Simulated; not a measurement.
# Al36Cl: the cost of one run

Program: an electronic-structure code. Level of theory: DFT PBE, scalar-relativistic, plane waves, PAW. These are calculated values, not measurements.

2 further runs of the same task are left out: 2 set aside as unsound or not needed.

## (1) The system as given

It takes space group P6_3/mmc (No. 194, hexagonal). Conventional cell: a = 2.827 Å, b = 2.827 Å, c = 9.186 Å, α = 90.00°, β = 90.00°, γ = 120.00°. Al (site symmetry -3m) has 12 Al at 2.82 to 2.83 Å as nearest neighbours. Al (site symmetry -6m2) is surrounded by 12 Al at 2.82 to 2.83 Å.

As a file:

```xyz
4
Lattice="2.8271 0.0000 0.0000 -1.4135 2.4483 0.0000 0.0000 0.0000 9.1860" Properties=species:S:1:pos:R:3 pbc="T T T"
Al    0.0000    0.0000    0.0000
Al    0.0000    1.6322    2.2965
Al    0.0000    0.0000    4.5930
Al    1.4135    0.8161    6.8895
```

Source of the structure: the Materials Project (structure only).

## (7) Setting up the map

Atoms count from 1 in the order of the input.

Cl is moved over the surface cell; relaxed at each place: the height of the adsorbate's atoms; substrate rigid; the origin of the map has the adsorbate above Al33.

- position of Cl37 along the first surface vector, from above Al33: 6 values from 0.000 to 0.833, periodic
- position of Cl37 along the second surface vector, from above Al33: 6 values from 0.000 to 0.833, periodic

Relaxed at each point: the height of the adsorbate's atoms; substrate rigid. Points are written as (first, second).

The two vectors of the plane (Å): (2.853, 0.000, 0.000); (-1.427, 2.471, 0.000).

(The set-up runs are not shown.)

## (8) Point (0/6, 0/6) of the map's two axes

Contents of input.yaml:

```yaml
crystal:
  lattice:
    - [5.7070863106, 0.0, 0.0]
    - [-2.8535431553, 4.9424817266, 0.0]
    - [0.0, 0.0, 34.2605581542]
  atoms:
    - { symbol: Al, position: [0.1666666667, 0.3333333333, 0.1167523302] }
    - { symbol: Al, position: [0.1666666667, 0.8333333333, 0.1167523302] }
    - { symbol: Al, position: [0.6666666667, 0.3333333333, 0.1167523302] }
    - { symbol: Al, position: [0.6666666667, 0.8333333333, 0.1167523302] }
    - { symbol: Al, position: [0.0, 0.0, 0.1852090271] }
    - { symbol: Al, position: [0.0, 0.5, 0.1852090271] }
    - { symbol: Al, position: [0.5, 0.0, 0.1852090271] }
    - { symbol: Al, position: [0.5, 0.5, 0.1852090271] }
    - { symbol: Al, position: [0.3333333333, 0.1666666667, 0.253665724] }
    - { symbol: Al, position: [0.3333333333, 0.6666666667, 0.253665724] }
    - { symbol: Al, position: [0.8333333333, 0.1666666667, 0.253665724] }
    - { symbol: Al, position: [0.8333333333, 0.6666666667, 0.253665724] }
    - { symbol: Al, position: [0.0, 0.0, 0.3221224208] }
    - { symbol: Al, position: [0.0, 0.5, 0.3221224208] }
    - { symbol: Al, position: [0.5, 0.0, 0.3221224208] }
    - { symbol: Al, position: [0.5, 0.5, 0.3221224208] }
    - { symbol: Al, position: [0.1666666667, 0.3333333333, 0.3899858402] }
    - { symbol: Al, position: [0.1666666667, 0.8333333333, 0.3899858402] }
    - { symbol: Al, position: [0.6666666667, 0.3333333333, 0.3899858402] }
    - { symbol: Al, position: [0.6666666667, 0.8333333333, 0.3899858402] }
    - { symbol: Al, position: [0.0, 0.0, 0.457816855] }
    - { symbol: Al, position: [0.0, 0.5, 0.457816855] }
    - { symbol: Al, position: [0.5, 0.0, 0.457816855] }
    - { symbol: Al, position: [0.5, 0.5, 0.457816855] }
    - { symbol: Al, position: [0.3333333333, 0.1666666667, 0.5268325028] }
    - { symbol: Al, position: [0.3333333333, 0.6666666667, 0.5268325028] }
    - { symbol: Al, position: [0.8333333333, 0.1666666667, 0.5268325028] }
    - { symbol: Al, position: [0.8333333333, 0.6666666667, 0.5268325028] }
    - { symbol: Al, position: [0.0, 0.0, 0.5950901717] }
    - { symbol: Al, position: [0.0, 0.5, 0.5950901717] }
    - { symbol: Al, position: [0.5, 0.0, 0.5950901717] }
    - { symbol: Al, position: [0.5, 0.5, 0.5950901717] }
    - { symbol: Al, position: [0.1666666667, 0.3333333333, 0.6643370505] }
    - { symbol: Al, position: [0.1666666667, 0.8333333333, 0.6643370505] }
    - { symbol: Al, position: [0.6666666667, 0.3333333333, 0.6643370505] }
    - { symbol: Al, position: [0.6666666667, 0.8333333333, 0.6643370505] }
    - { symbol: Cl, position: [0.1666666667, 0.3333333333, 0.7297183555] }
basis:
  ecutwfc: 420
kpoints:
  mp_grid: { grid: [6, 6, 1] }
hamiltonian:
  xc: pbe
  pseudopotentials: { kind: paw, paw: { folder: soft_1 } }
scf:
  occupations: { method: gaussian, width: 0.1 }
output:
  forces: true
  eigenvalues: true
relax:
  adjacent_minimum: "off"
  f_tol: 0.025
  max_steps: 16
  constraints:
    - { sites: [0, 1, 2, 3, 4, 5, 6, 7, 8, 9, 10, 11, 12, 13, 14, 15, 16, 17, 18, 19, 20, 21, 22, 23, 24, 25, 26, 27, 28, 29, 30, 31, 32, 33, 34, 35] }
    - { sites: [36], fix: xy }
efield:
  axis: 3
  dipole_correction: true
  ramp_width: 0.04
```

On the command line:

```console
$ dft run input.yaml --threads 4 --pin off --max-ram 12288MiB --backend cpu --events-out ev --progress --plain --runs-dir out
```

Q: Estimate wall time and peak memory on 4 threads of AMD EPYC 9R45 (Zen 5), shared host.

About 11 s, with a peak of 2.2 GiB.
